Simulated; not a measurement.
# Be3GaSb3: one candidate of a structure search, part 4 of 4

The task: take a trial cell of Be3GaSb3 to zero force and stress.

DFT PBE, scalar-relativistic, plane waves, PAW. Earlier steps stand in the parts before.

## Step 5: Changing settings: mp_grid.shift [0.5, 0.5, 0.5], lower_state_search off

File input.yaml:

```yaml
crystal:
  lattice:
    - [7.847856807, 0.0, 0.0]
    - [-3.9239284035, 6.7964433601, 0.0]
    - [0.0, 0.0, 4.9521999996]
  atoms:
    - { symbol: Be, position: [0.5, 0.0, 0.0] }
    - { symbol: Be, position: [0.0, 0.5, 0.0] }
    - { symbol: Be, position: [0.5, 0.5, 0.0] }
    - { symbol: Ga, position: [0.0, 0.0, 0.0] }
    - { symbol: Sb, position: [0.3333333333, 0.6666666667, 0.0] }
    - { symbol: Sb, position: [0.6666666667, 0.3333333333, 0.0] }
    - { symbol: Sb, position: [0.0, 0.0, 0.5] }
basis:
  ecutwfc: 420
kpoints:
  mp_grid: { grid: [6, 6, 8], shift: [0.5, 0.5, 0.5] }
hamiltonian:
  xc: pbe
scf:
  occupations: { method: gaussian, width: 0.1 }
  lower_state_search: "off"
output:
  forces: true
  eigenvalues: true
  stress: true
relax:
  adjacent_minimum: "off"
  f_tol: 0.01
  max_steps: 80
  cell: { stress_tol: 0.05 }
```

Run with:

```sh
> dft run input.yaml --threads 1 --pin off --max-ram 2048MiB --backend cpu --events-out ev --progress --plain --runs-dir out
```

Log:

```text
Warning: crystal.symmetry: narrowed to the stabiliser of the k-point mesh — unitary ops 24 → 8; excluded 16 operations that carry a point of the 6×6×8 mesh (shift [0.5, 0.5, 0.5]) off the mesh (the run samples exactly the mesh kpoints.mp_grid names, as under crystal.symmetry.detect: false, and its converged state has the mesh's symmetry, not the crystal's; ε∞, the Born charges and the force constants of a linear response (`dielectric:` by the response, `phonons.method: dfpt`) are averaged over those of the crystal's operations that the state keeps within a tolerance, where `mesh_tensors`, `unaveraged_element` or `gamma_mean_max_change_ev_ang2` stands beside them; a row that `dielectric.field_direction` solves alone is averaged likewise, with nothing beside; a Γ-centred mesh of equal divisions is mapped onto itself by every operation and keeps the whole group, as does a half-shifted one under kpoints.further_shifts: images)
Warning: RAYON_NUM_THREADS=1 ignored (pool sized by the plan → 1); use --threads N
Engine: dft, x86_64-unknown-linux-gnu
Pseudopotentials: kind: paw
Pseudopotential: Be, paw, valence charge 2, recommended cutoff 420 eV (normal), Be.paw
Pseudopotential: Ga, paw, valence charge 13, recommended cutoff 420 eV (normal), Ga.paw
Pseudopotential: Sb, paw, valence charge 15, recommended cutoff 420 eV (normal), Sb.paw
Functional definition: PBE
  parameter kappa = 0.804
  parameter beta = 0.06672455060314922
  exchange = pbe_x(kappa = kappa, mu = beta*pi^2/3)
  correlation = pbe_c(beta = beta)
Crystal: 7 atoms, lattice volume = 264.138 Å³
Basis set: ecut = 420 eV, 5195 PW (Γ), exchange–correlation on 108×108×72 points (8 copies of the dense FFT grid, shifted against one another)
Bands: 39, of which v1, the nominal top of the filled ones, is band 32 counted from 1 (31 counted from 0)
Symmetry: 8 space group operations
k-points: 48 of 288
Non-local potential: Be, projectors of the file, l = 0: 2, l = 1: 2, l = 2: 1
Non-local potential: Ga, projectors of the file, l = 0: 2, l = 1: 2, l = 2: 3, l = 3: 1
Non-local potential: Sb, projectors of the file, l = 0: 2, l = 1: 2, l = 2: 2, l = 3: 2
PAW form: soft (Blöchl's): semilocal exchange-correlation on the pseudo side does not see the compensation charge
PAW one-centre angular grid: Be, 110 points (default); XC on 64 Gauss nodes
PAW one-centre angular grid: Ga, 590 points (default); XC on 64 Gauss nodes
PAW one-centre angular grid: Sb, 590 points (default); XC on 64 Gauss nodes
Initial density: superposition of atomic densities (neutral atoms: chi_scale 0, normalization atom), corrected by the library's trained network
Initial wavefunctions: pseudopotential atomic-orbital guess
Functional: x = pbe(κ = 0.804, μ = 0.2195149727645171), c = pbe(β = 0.06672455060314922)
SCF iter   1: F=—  HF=-23508.272482 eV  |F-HF|=—  |Δ(HF+E_count)|=         —  Δρ=4.21e-3  dr2=1.02e-1  ethr=1.77e-3  ⟨swp⟩=7.4  Hψ=8419  notcnv=0
preconditioner: auto → LDOS  [metal: Δε(μ)=0.038 eV  Ē_g=6.157 eV  σ=0.100 eV  W_gap=0.21  n_scr=44 (ndim 8)  ℏωp=11.2 eV  f_vac=0.133  D(μ)=3.11/eV (n_scr^D=8)  β→1.0]
SCF iter   2: F=—  HF=-23508.262567 eV  |F-HF|=—  |Δ(HF+E_count)|=   9.91e-3  Δρ=3.04e-3  dr2=1.05e-1  ethr=1.59e-4  ⟨swp⟩=2.1  Hψ=3294  notcnv=0  defer=73
SCF iter   3: F=—  HF=-23508.251130 eV  |F-HF|=—  |Δ(HF+E_count)|=   1.14e-2  Δρ=6.58e-4  dr2=2.60e-3  ethr=1.59e-4  ⟨swp⟩=2.0  Hψ=2639  notcnv=0  defer=73
SCF iter   4: F=—  HF=-23508.251101 eV  |F-HF|=—  |Δ(HF+E_count)|=   2.89e-5  Δρ=6.07e-4  dr2=6.70e-4  ethr=4.06e-6  ⟨swp⟩=2.0  Hψ=3092  notcnv=0  defer=64
SCF iter   5: F=—  HF=-23508.250566 eV  |F-HF|=—  |Δ(HF+E_count)|=   5.36e-4  Δρ=1.11e-4  dr2=5.31e-5  ethr=1.05e-6  ⟨swp⟩=2.0  Hψ=2327  notcnv=0  defer=64
SCF iter   6: F=—  HF=-23508.250491 eV  |F-HF|=—  |Δ(HF+E_count)|=   7.50e-5  Δρ=3.11e-5  dr2=6.33e-6  ethr=8.29e-8  ⟨swp⟩=2.0  Hψ=3341  notcnv=0  defer=66
SCF iter   7: F=—  HF=-23508.250490 eV  |F-HF|=—  |Δ(HF+E_count)|=   4.42e-7  Δρ=1.08e-5  dr2=9.66e-7  ethr=9.89e-9  ⟨swp⟩=2.0  Hψ=2603  notcnv=0  defer=66
SCF iter   8: F=-23508.250490 eV  HF=-23508.250490 eV  |F-HF|=7.66e-8  |Δ(HF+E_count)|=   4.63e-8  Δρ=3.67e-6  dr2=8.42e-8  ethr=1.56e-10  ⟨swp⟩=10.0  Hψ=9159  notcnv=0
SCF 1 converged in 8 iterations: F = -23508.250490 eV  dr2 = 8.42e-8
relax step   1: F+E_penalty+E_count = -23508.25049018 eV  Δ(F+E_penalty+E_count) = +0.000e0 eV  max|allowed force component| = 9.969e-4 eV/Å  Δτ_max = 0.0000 Å  P = +0.266 GPa  Ω = 264.138 Å³  (8 SCF iters, dr2 threshold 1.00e-7 eV, accepted)
Crystal: 7 atoms, lattice volume = 267.006 Å³
Basis set: ecut = 420 eV, 5231 PW (Γ), exchange–correlation on 108×108×72 points (8 copies of the dense FFT grid, shifted against one another)
Initial density: handed on by an earlier stage of this run
Initial wavefunctions: those handed on with the density
iter 1 solved again at ethr=1.70e-5 eV; its pass at ethr=3.10e-3 eV (dr2=1.09e-2 eV) is discarded
SCF iter   1: F=—  HF=-23508.265965 eV  |F-HF|=—  |Δ(HF+E_count)|=         —  Δρ=1.12e-3  dr2=1.06e-2  ethr=1.70e-5  ⟨swp⟩=1.4  Hψ=9560  notcnv=0
preconditioner: auto → LDOS  [metal: Δε(μ)=0.007 eV  Ē_g=6.165 eV  σ=0.100 eV  W_gap=0.04  n_scr=44 (ndim 8)  ℏωp=11.1 eV  f_vac=0.130  D(μ)=6.21/eV (n_scr^D=44)  β→1.0]
SCF iter   2: F=—  HF=-23508.264669 eV  |F-HF|=—  |Δ(HF+E_count)|=   1.30e-3  Δρ=4.99e-4  dr2=9.48e-4  ethr=1.66e-5  ⟨swp⟩=2.0  Hψ=2006  notcnv=0
SCF iter   3: F=—  HF=-23508.264637 eV  |F-HF|=—  |Δ(HF+E_count)|=   3.17e-5  Δρ=2.83e-4  dr2=5.17e-4  ethr=1.48e-6  ⟨swp⟩=2.0  Hψ=3397  notcnv=0
SCF iter   4: F=—  HF=-23508.264504 eV  |F-HF|=—  |Δ(HF+E_count)|=   1.33e-4  Δρ=2.09e-4  dr2=1.03e-4  ethr=8.08e-7  ⟨swp⟩=2.0  Hψ=2676  notcnv=0
SCF iter   5: F=—  HF=-23508.264454 eV  |F-HF|=—  |Δ(HF+E_count)|=   5.00e-5  Δρ=5.69e-5  dr2=1.73e-5  ethr=1.60e-7  ⟨swp⟩=2.0  Hψ=2470  notcnv=0
SCF iter   6: F=—  HF=-23508.264450 eV  |F-HF|=—  |Δ(HF+E_count)|=   4.18e-6  Δρ=1.54e-5  dr2=9.39e-7  ethr=2.70e-8  ⟨swp⟩=2.0  Hψ=3398  notcnv=0
SCF iter   7: F=-23508.264450 eV  HF=-23508.264450 eV  |F-HF|=2.21e-8  |Δ(HF+E_count)|=   6.45e-7  Δρ=4.16e-6  dr2=7.78e-8  ethr=1.09e-9  ⟨swp⟩=6.3  Hψ=7327  notcnv=0
SCF 2 converged in 7 iterations: F = -23508.264450 eV  dr2 = 7.78e-8
relax step   2: F+E_penalty+E_count = -23508.26445030 eV  Δ(F+E_penalty+E_count) = -1.396e-2 eV  max|allowed force component| = 1.086e-3 eV/Å  Δτ_max = 0.0000 Å  P = +0.222 GPa  Ω = 267.006 Å³  energy of the carried Pulay correction = -3.401e-4 eV  (7 SCF iters, dr2 threshold 7.00e-7 eV, accepted)
Crystal: 7 atoms, lattice volume = 278.635 Å³
Basis set: ecut = 420 eV, 5447 PW (Γ), exchange–correlation on 108×108×72 points (8 copies of the dense FFT grid, shifted against one another)
iter 1 solved again at ethr=6.88e-5 eV; its pass at ethr=3.10e-3 eV (dr2=4.40e-2 eV) is discarded
SCF iter   1: F=—  HF=-23508.307463 eV  |F-HF|=—  |Δ(HF+E_count)|=         —  Δρ=2.54e-3  dr2=4.19e-2  ethr=6.88e-5  ⟨swp⟩=1.5  Hψ=11484  notcnv=0
preconditioner: auto → LDOS  [metal: Δε(μ)=0.035 eV  Ē_g=6.070 eV  σ=0.100 eV  W_gap=0.19  n_scr=44 (ndim 8)  ℏωp=10.9 eV  f_vac=0.160  D(μ)=4.69/eV (n_scr^D=26)  β→1.0]
SCF iter   2: F=—  HF=-23508.301102 eV  |F-HF|=—  |Δ(HF+E_count)|=   6.36e-3  Δρ=9.43e-4  dr2=6.45e-3  ethr=6.54e-5  ⟨swp⟩=2.2  Hψ=2826  notcnv=0
SCF iter   3: F=—  HF=-23508.301153 eV  |F-HF|=—  |Δ(HF+E_count)|=   5.05e-5  Δρ=7.89e-4  dr2=1.61e-3  ethr=1.01e-5  ⟨swp⟩=2.0  Hψ=2848  notcnv=0  defer=3
SCF iter   4: F=—  HF=-23508.300158 eV  |F-HF|=—  |Δ(HF+E_count)|=   9.95e-4  Δρ=1.63e-4  dr2=1.73e-4  ethr=2.52e-6  ⟨swp⟩=2.0  Hψ=2528  notcnv=0  defer=3
SCF iter   5: F=—  HF=-23508.300169 eV  |F-HF|=—  |Δ(HF+E_count)|=   1.12e-5  Δρ=7.27e-5  dr2=4.43e-5  ethr=2.71e-7  ⟨swp⟩=3.0  Hψ=3417  notcnv=0  defer=3
SCF iter   6: F=—  HF=-23508.300167 eV  |F-HF|=—  |Δ(HF+E_count)|=   1.62e-6  Δρ=1.63e-5  dr2=1.62e-6  ethr=6.93e-8  ⟨swp⟩=2.0  Hψ=2239  notcnv=0  defer=3
SCF iter   7: F=-23508.300168 eV  HF=-23508.300168 eV  |F-HF|=4.13e-9  |Δ(HF+E_count)|=   7.41e-7  Δρ=4.82e-6  dr2=1.03e-7  ethr=1.09e-9  ⟨swp⟩=9.1  Hψ=8570  notcnv=0
SCF 3 converged in 7 iterations: F = -23508.300168 eV  dr2 = 1.03e-7
relax step   3: F+E_penalty+E_count = -23508.30016806 eV  Δ(F+E_penalty+E_count) = -3.572e-2 eV  max|allowed force component| = 4.380e-3 eV/Å  Δτ_max = 0.0006 Å  P = +0.020 GPa  Ω = 278.635 Å³  energy of the carried Pulay correction = -1.697e-3 eV  (7 SCF iters, dr2 threshold 7.00e-7 eV, accepted)
Crystal: 7 atoms, lattice volume = 277.712 Å³
Basis set: ecut = 420 eV, 5423 PW (Γ), exchange–correlation on 108×108×72 points (8 copies of the dense FFT grid, shifted against one another)
iter 1 solved again at ethr=2.18e-6 eV; its pass at ethr=3.10e-3 eV (dr2=1.39e-3 eV) is discarded
SCF iter   1: F=—  HF=-23508.300354 eV  |F-HF|=—  |Δ(HF+E_count)|=         —  Δρ=2.88e-4  dr2=1.30e-3  ethr=2.18e-6  ⟨swp⟩=3.0  Hψ=9963  notcnv=0
preconditioner: auto → LDOS  [metal: Δε(μ)=0.029 eV  Ē_g=6.078 eV  σ=0.100 eV  W_gap=0.16  n_scr=44 (ndim 8)  ℏωp=10.9 eV  f_vac=0.154  D(μ)=5.15/eV (n_scr^D=26)  β→1.0]
SCF iter   2: F=—  HF=-23508.300226 eV  |F-HF|=—  |Δ(HF+E_count)|=   1.27e-4  Δρ=9.37e-5  dr2=6.07e-5  ethr=2.04e-6  ⟨swp⟩=1.6  Hψ=1911  notcnv=0
SCF iter   3: F=—  HF=-23508.300173 eV  |F-HF|=—  |Δ(HF+E_count)|=   5.31e-5  Δρ=1.00e-4  dr2=2.38e-5  ethr=9.49e-8  ⟨swp⟩=2.1  Hψ=3099  notcnv=0
SCF iter   4: F=—  HF=-23508.300155 eV  |F-HF|=—  |Δ(HF+E_count)|=   1.83e-5  Δρ=1.72e-5  dr2=1.66e-6  ethr=3.72e-8  ⟨swp⟩=2.3  Hψ=2889  notcnv=0
SCF iter   5: F=—  HF=-23508.300211 eV  |F-HF|=—  |Δ(HF+E_count)|=   5.57e-5  Δρ=5.29e-6  dr2=1.36e-7  ethr=2.60e-9  ⟨swp⟩=2.0  Hψ=2692  notcnv=0
SCF iter   6: F=—  HF=-23508.300211 eV  |F-HF|=—  |Δ(HF+E_count)|=   1.10e-7  Δρ=2.54e-6  dr2=3.93e-8  ethr=3.68e-11  ⟨swp⟩=7.0  Hψ=8471  notcnv=0
SCF iter   7: F=-23508.300211 eV  HF=-23508.300211 eV  |F-HF|=1.02e-9  |Δ(HF+E_count)|=   5.20e-9  Δρ=7.48e-7  dr2=2.47e-9  ethr=3.68e-11  ⟨swp⟩=5.2  Hψ=6559  notcnv=0
SCF 4 converged in 7 iterations: F = -23508.300211 eV  dr2 = 2.47e-9
relax step   4: F+E_penalty+E_count = -23508.30021090 eV  Δ(F+E_penalty+E_count) = -4.284e-5 eV  max|allowed force component| = 1.247e-3 eV/Å  Δτ_max = 0.0004 Å  P = +0.037 GPa  Ω = 277.712 Å³  energy of the carried Pulay correction = -1.586e-3 eV  (7 SCF iters, dr2 threshold 2.35e-8 eV, rejected (line search))
Crystal: 7 atoms, lattice volume = 278.550 Å³
iter 1 solved again at ethr=3.71e-7 eV; its pass at ethr=3.10e-3 eV (dr2=2.37e-4 eV) is discarded
SCF iter   1: F=—  HF=-23508.300502 eV  |F-HF|=—  |Δ(HF+E_count)|=         —  Δρ=1.33e-4  dr2=1.89e-4  ethr=3.71e-7  ⟨swp⟩=3.0  Hψ=10642  notcnv=0
preconditioner: auto → LDOS  [metal: Δε(μ)=0.039 eV  Ē_g=6.071 eV  σ=0.100 eV  W_gap=0.22  n_scr=44 (ndim 8)  ℏωp=10.9 eV  f_vac=0.156  D(μ)=5.08/eV (n_scr^D=26)  β→1.0]
SCF iter   2: F=—  HF=-23508.300492 eV  |F-HF|=—  |Δ(HF+E_count)|=   1.00e-5  Δρ=4.53e-5  dr2=1.94e-5  ethr=2.95e-7  ⟨swp⟩=1.4  Hψ=1934  notcnv=0
SCF iter   3: F=—  HF=-23508.300440 eV  |F-HF|=—  |Δ(HF+E_count)|=   5.20e-5  Δρ=5.02e-5  dr2=4.72e-6  ethr=3.02e-8  ⟨swp⟩=2.0  Hψ=2684  notcnv=0
SCF iter   4: F=—  HF=-23508.300489 eV  |F-HF|=—  |Δ(HF+E_count)|=   4.93e-5  Δρ=9.33e-6  dr2=2.91e-7  ethr=7.38e-9  ⟨swp⟩=3.0  Hψ=2910  notcnv=0
SCF iter   5: F=—  HF=-23508.300489 eV  |F-HF|=—  |Δ(HF+E_count)|=   3.93e-8  Δρ=2.40e-6  dr2=3.01e-8  ethr=4.54e-10  ⟨swp⟩=2.0  Hψ=2695  notcnv=0
SCF iter   6: F=—  HF=-23508.300489 eV  |F-HF|=—  |Δ(HF+E_count)|=   2.05e-8  Δρ=9.29e-7  dr2=5.73e-9  ethr=4.70e-11  ⟨swp⟩=2.9  Hψ=3421  notcnv=0
SCF iter   7: F=—  HF=-23508.300489 eV  |F-HF|=—  |Δ(HF+E_count)|=   1.85e-9  Δρ=2.70e-7  dr2=3.57e-10  ethr=8.96e-12  ⟨swp⟩=2.0  Hψ=3175  notcnv=0
SCF iter   8: F=-23508.300489 eV  HF=-23508.300489 eV  |F-HF|=7.28e-12  |Δ(HF+E_count)|=  3.64e-11  Δρ=9.60e-8  dr2=3.37e-11  ethr=1.00e-12  ⟨swp⟩=5.1  Hψ=7287  notcnv=0
SCF 5 converged in 8 iterations: F = -23508.300489 eV  dr2 = 3.37e-11
relax step   5: F+E_penalty+E_count = -23508.30048911 eV  Δ(F+E_penalty+E_count) = -3.211e-4 eV  max|allowed force component| = 7.993e-4 eV/Å  Δτ_max = 0.0003 Å  P = -0.002 GPa  Ω = 278.550 Å³  energy of the carried Pulay correction = -1.681e-3 eV  (8 SCF iters, accepted)
Initial wavefunctions: pseudopotential atomic-orbital guess (no wavefunctions were taken with the density)
iter 1 solved again at ethr=1.24e-6 eV; its pass at ethr=3.10e-3 eV (dr2=7.93e-4 eV) is discarded
SCF iter   1: F=—  HF=-23508.291781 eV  |F-HF|=—  |Δ(HF+E_count)|=         —  Δρ=2.72e-4  dr2=1.07e-5  ethr=1.24e-6  ⟨swp⟩=2.9  Hψ=12507  notcnv=0
preconditioner: auto → LDOS  [metal: Δε(μ)=0.039 eV  Ē_g=6.072 eV  σ=0.100 eV  W_gap=0.22  n_scr=44 (ndim 8)  ℏωp=10.9 eV  f_vac=0.156  D(μ)=5.05/eV (n_scr^D=26)  β→1.0]
SCF iter   2: F=—  HF=-23508.302127 eV  |F-HF|=—  |Δ(HF+E_count)|=   1.03e-2  Δρ=2.33e-5  dr2=3.76e-6  ethr=1.67e-8  ⟨swp⟩=3.0  Hψ=2871  notcnv=0
SCF iter   3: F=—  HF=-23508.302170 eV  |F-HF|=—  |Δ(HF+E_count)|=   4.28e-5  Δρ=1.47e-5  dr2=8.27e-7  ethr=5.88e-9  ⟨swp⟩=2.0  Hψ=2694  notcnv=0
SCF iter   4: F=—  HF=-23508.302178 eV  |F-HF|=—  |Δ(HF+E_count)|=   8.08e-6  Δρ=1.01e-5  dr2=3.02e-7  ethr=1.29e-9  ⟨swp⟩=2.0  Hψ=2689  notcnv=0
SCF iter   5: F=—  HF=-23508.302183 eV  |F-HF|=—  |Δ(HF+E_count)|=   4.33e-6  Δρ=1.89e-6  dr2=1.23e-8  ethr=4.73e-10  ⟨swp⟩=2.0  Hψ=2696  notcnv=0
SCF iter   6: F=—  HF=-23508.302183 eV  |F-HF|=—  |Δ(HF+E_count)|=   1.14e-7  Δρ=5.81e-7  dr2=8.42e-10  ethr=1.92e-11  ⟨swp⟩=2.0  Hψ=3180  notcnv=0
SCF iter   7: F=—  HF=-23508.302183 eV  |F-HF|=—  |Δ(HF+E_count)|=  5.60e-10  Δρ=1.82e-7  dr2=1.44e-10  ethr=1.32e-12  ⟨swp⟩=2.0  Hψ=3416  notcnv=0
SCF iter   8: F=-23508.302183 eV  HF=-23508.302183 eV  |F-HF|=1.09e-11  |Δ(HF+E_count)|=  2.36e-10  Δρ=3.87e-8  dr2=9.41e-12  ethr=1.00e-12  ⟨swp⟩=5.8  Hψ=6943  notcnv=0
SCF 6 converged in 8 iterations: F = -23508.302183 eV  dr2 = 9.41e-12
relax step   6: F+E_penalty+E_count = -23508.30218268 eV  Δ(F+E_penalty+E_count) = -1.694e-3 eV  max|allowed force component| = 7.977e-4 eV/Å  Δτ_max = 0.0000 Å  P = -0.002 GPa  Ω = 278.550 Å³  stress off target by 9.16e-3 GPa  SCF on the basis re-selected at this cell (its energy is not comparable with the rows above)  (8 SCF iters)
basis re-selected at this cell: Δ(F+E_penalty+E_count) = -1.694e-3 eV, ΔP = +0.000 GPa vs the last step (what re-selecting the basis moved, of the pressure what is left beyond the Pulay correction that the steps carried, after the strain that the cell walked since its last selection, with what the two solves' SCF thresholds leave and, on support functions, any second-order correction that the steps lacked; it is no measure of the basis error at this ecutwfc). This SCF's stress stands 9.16e-3 GPa from its target on what of the cell is left free (relax.cell.stress_tol is 5.00e-2 GPa) and its largest allowed force component is 7.98e-4 eV/Å (relax.f_tol is 1.00e-2 eV/Å): within both
SCF converged after 8 iterations
Free energy (F): -23508.302183 eV
Harris-Foulkes:  -23508.302183 eV  (|F-HF|=1.09e-11)
Internal energy: -23508.276897 eV  (E = F + TS)
E sigma→0 (E₀):  -23508.289540 eV
Entropy (-TS):   -0.025285 eV (-3.612 meV/atom)
Fermi energy:    1.918164 eV
--- Per-component energies (eV) ---
  E_band       = -956.115771
  E_kinetic    = 781.428044
  E_local      = -9762.423025  (includes V_loc(G=0)·N_el)
  E_nonlocal   = 1526.623738
  E_hartree    = 4395.495294
  E_xc         = -532.954162
  E_vxc        = -394.333975  (∫ρ·V_xc dr)
  E_paw        = -15892.835487  (= ΣΔE_a)
  E_vpaw       = -1898.401030  (= ΣTr[D̂ρ^β])
  E_aug_tail   = -0.000127  (compensation charges beyond the density's cutoff)
  E_ewald      = -4023.611174
  E_smearing   = -0.025285  (= −TS)
  E_closure    = -0.000000  (closes the sum)
  Σ components = -23508.302183   (vs F -23508.302183, Δ=0.00e0)
--- Forces (eV/Å), atoms counted from 1 ---
  atom   1  Be     0.00000000     0.00000000     0.00000000
  atom   2  Be     0.00000000     0.00000000     0.00000000
  atom   3  Be    -0.00000000    -0.00000000     0.00000000
  atom   4  Ga     0.00000000    -0.00000000     0.00000000
  atom   5  Sb     0.00079771    -0.00046056    -0.00000000
  atom   6  Sb    -0.00079771     0.00046056     0.00000000
  atom   7  Sb     0.00000000    -0.00000000     0.00000000
  max |Σ_I F_I| component: 6.94e-18 eV/Å
--- Stress (GPa, compression-positive) ---
       -0.007626       0.000639       0.000000
        0.000639      -0.006887       0.000000
        0.000000       0.000000       0.009159
  P = ⅓ Tr σ = -0.0018 GPa (-0.018 kbar)
--- Band table (eV; the first three rows and the last of 48) ---
  k-point 0: bands = ["-26.2722", "-26.2167", "-26.2158", "-26.1694", "-26.1694", "-26.1020", "-26.1019", "-26.0990", "-26.0989", "-26.0814", "-26.0800", "-26.0545", "-26.0545", "-26.0537", "-26.0537", "-12.6782", "-12.6274", "-12.6274", "-12.5963", "-12.5962", "-7.3489", "-6.9412", "-6.7908", "-1.7794", "-1.7135", "-1.3343", "-0.6247", "-0.6086", "0.1192", "1.0501", "1.1557", "1.2404", "2.2857", "4.1017", "4.2107", "4.5701", "4.6428", "4.8323", "5.2383"]
  k-point 1: bands = ["-26.2710", "-26.2166", "-26.2157", "-26.1694", "-26.1694", "-26.1020", "-26.1019", "-26.0990", "-26.0989", "-26.0814", "-26.0799", "-26.0545", "-26.0545", "-26.0538", "-26.0537", "-12.6756", "-12.6274", "-12.6274", "-12.5977", "-12.5975", "-7.3146", "-6.9302", "-6.7083", "-2.5048", "-1.7436", "-1.6872", "-0.6015", "-0.5748", "0.7487", "1.2994", "1.3558", "1.7786", "2.0757", "3.7790", "3.8712", "4.4198", "4.6107", "4.7154", "5.2654"]
  k-point 2: bands = ["-26.2693", "-26.2165", "-26.2156", "-26.1694", "-26.1694", "-26.1020", "-26.1019", "-26.0990", "-26.0989", "-26.0813", "-26.0799", "-26.0545", "-26.0545", "-26.0538", "-26.0537", "-12.6720", "-12.6274", "-12.6274", "-12.5996", "-12.5994", "-7.2691", "-6.9144", "-6.5572", "-3.4072", "-1.7071", "-1.6488", "-0.5617", "-0.5266", "0.4877", "1.5590", "1.5740", "1.8238", "3.2545", "3.3389", "3.5277", "4.1245", "4.3191", "4.9058", "5.3057"]
  k-point 47: bands = ["-26.2680", "-26.2165", "-26.2155", "-26.1694", "-26.1694", "-26.1016", "-26.1009", "-26.1000", "-26.0994", "-26.0808", "-26.0802", "-26.0546", "-26.0543", "-26.0539", "-26.0537", "-12.6694", "-12.6274", "-12.6274", "-12.6009", "-12.6007", "-7.1465", "-6.9992", "-6.4137", "-4.0032", "-1.7979", "-1.3443", "-0.6900", "-0.2440", "0.4228", "1.1108", "1.7970", "2.1785", "2.8662", "3.1055", "3.9407", "4.1612", "4.7919", "4.9819", "5.4309"]
--- Relaxed structure (5 steps of the walk, 4 accepted, 1 SCFs on fresh bases) ---
  F+E_penalty+E_count = -23508.30218268 eV   max|allowed force component| = 7.977e-4 eV/Å   (the final SCF, on the basis selected at the relaxed cell)
  cell:  # Å, volume = 278.5497 Å³
    - [7.837641974401329, -0.000841004746079981, -4.6685141645847394e-20]
    - [-3.919549318675473, 6.787176553225736, 2.1157542430196987e-17]
    - [-2.945952813946524e-20, 1.5399346244740725e-17, 5.23666857697231]
  atoms:
    - { symbol: Be, position: [0.49999999999999994, 1.0114247047877563e-38, 0.0] }
    - { symbol: Be, position: [5.551115123125783e-17, 0.49999999999999994, -3.851859888774472e-34] }
    - { symbol: Be, position: [0.5, 0.4999999999999999, 0.0] }
    - { symbol: Ga, position: [-5.82765425893323e-22, -1.1038555640098142e-21, 6.525304467998525e-55] }
    - { symbol: Sb, position: [0.3333565436779686, 0.6666434563220314, -1.768256850830906e-21] }
    - { symbol: Sb, position: [0.6666434563220316, 0.3333565436779685, 1.768256850831291e-21] }
    - { symbol: Sb, position: [-5.827654258933977e-22, -1.103855564009747e-21, 0.5] }
```

It took 2.4 min on 1 thread of Intel Xeon Platinum 8488C (Sapphire Rapids), shared host; peak memory 0.8 GiB.

| run | ending | energy change | pressure (GPa) | gap (eV) | force (eV/Å) | cycles | time |
| --- | --- | --- | --- | --- | --- | --- | --- |
| step 4 | converged | 0 | 0.0 | 0.00 | 0.00 | - | 79 s |
| variant | converged | +10.7 meV/atom | 0.0 | 0.00 | 0.00 | - | 2.4 min |

Changing the k-point mesh and search for lower states moves the energy by +10.7 meV/atom, and the final volume goes from 271.33 to 278.55 Å³.

## Step 6: Outcome

The summary covers parts 1 to 4. Changes of volume or cell count from the first structure of part 1.

```
                              quantity                                                                       value
symmetry at the end (tolerance 0.05 Å)                                                space group P6/mmm (No. 191)
                     conventional cell  a = 7.844 Å, b = 7.844 Å, c = 5.093 Å, α = 90.00°, β = 90.00°, γ = 120.00°
                                volume                                                               38.76 Å³/atom
              energy over the elements                                                               +0.92 eV/atom
                       gap on the mesh                                                                none (metal)
```

In words: The space group P6/mmm (No. 191) is kept, and the volume per atom grows by 115.0 % from the first guess. The formation energy is positive, so the separate elements lie lower. No finished test with a distortion of lower symmetry is shown, so the end may be a saddle point. Spin-orbit coupling is left out for Sb.
